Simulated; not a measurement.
# C2H9NSi: the cost of one run

Computed with an electronic-structure code, Gaussian basis. Level: PBE0-D4, def2-SVP first, then def2-TZVP.

114 further runs of the same task are left out: 114 set aside as unsound or not needed.

## 1. Where the work starts

The guess: 13 atoms, charge 0, spin multiplicity 1.

Atoms are counted from 1 here; the program's logs count them from 0.

Bond lengths: Si1–C2 2.053 Å, Si1–H5 1.461 Å, Si1–H6 1.515 Å, Si1–N7 1.721 Å, C2–C3 1.387 Å, C2–H8 1.074 Å, C2–H9 1.074 Å, C3–H10 1.075 Å, C3–H11 1.076 Å, N7–H12 1.005 Å, N7–H13 1.005 Å. Angles: C2–Si1–H5 102.2°, C2–Si1–H6 92.6°, C2–Si1–N7 110.2°, H5–Si1–H6 100.5°, H5–Si1–N7 143.6°, H6–Si1–N7 94.4°, Si1–C2–C3 85.7°, Si1–C2–H8 107.9°, Si1–C2–H9 104.4°, C3–C2–H8 119.0°, C3–C2–H9 118.5°, H8–C2–H9 114.8°, C2–C3–H10 120.1°, C2–C3–H11 120.5°, H10–C3–H11 116.6°, Si1–N7–H12 122.6°, Si1–N7–H13 119.8°, H12–N7–H13 112.0°.

Geometry (Å):

```xyz
13
charge 0, multiplicity 1
Si   -0.6297    0.6018    0.3936
C     0.3443   -1.1894    0.6359
C     1.4239   -0.5662    0.0274
H     0.9562    1.1784   -0.2505
H    -0.2130    1.3429    1.5812
H    -1.9479    0.0297    0.8741
N    -1.1491    0.7791   -1.2375
H     0.3909   -1.4006    1.6882
H    -0.2349   -1.8888    0.0617
H     1.5987   -0.6963   -1.0256
H     2.2576   -0.2230    0.6147
H    -0.6774    1.3764   -1.8937
H    -2.1196    0.6559   -1.4698
```

Distances that are to change: Si1–H4 1.81 Å, Si1–C2 2.05 Å, C3–H4 1.83 Å.

## 2. Relaxing the guess with the reacting distances held

hold/in.yaml reads:

```yaml
crystal:
  periodic: [false, false, false]
  atoms:
    - {symbol: Si, position_ang: [-0.629700, 0.601800, 0.393600]}
    - {symbol: C, position_ang: [0.344300, -1.189400, 0.635900]}
    - {symbol: C, position_ang: [1.423900, -0.566200, 0.027400]}
    - {symbol: H, position_ang: [0.956200, 1.178400, -0.250500]}
    - {symbol: H, position_ang: [-0.213000, 1.342900, 1.581200]}
    - {symbol: H, position_ang: [-1.947900, 0.029700, 0.874100]}
    - {symbol: N, position_ang: [-1.149100, 0.779100, -1.237500]}
    - {symbol: H, position_ang: [0.390900, -1.400600, 1.688200]}
    - {symbol: H, position_ang: [-0.234900, -1.888800, 0.061700]}
    - {symbol: H, position_ang: [1.598700, -0.696300, -1.025600]}
    - {symbol: H, position_ang: [2.257600, -0.223000, 0.614700]}
    - {symbol: H, position_ang: [-0.677400, 1.376400, -1.893700]}
    - {symbol: H, position_ang: [-2.119600, 0.655900, -1.469800]}
basis:
  gaussian: {orbitals: def2-SVP}
hamiltonian: {xc: pbe0, dispersion: d4}
relax: {f_tol: 0.04, max_steps: 150, escape_saddle: false, constraints: [{distance: [0, 3]}, {distance: [0, 1]}, {distance: [2, 3]}]}
```

Started as:

```
$ dft run in.yaml --threads 4 --pin off --events-out ev --progress --plain --max-ram 9574MiB
```

**Question.** How long does this run take on 4 threads of Arm Neoverse V1, shared host?

About 12 s.
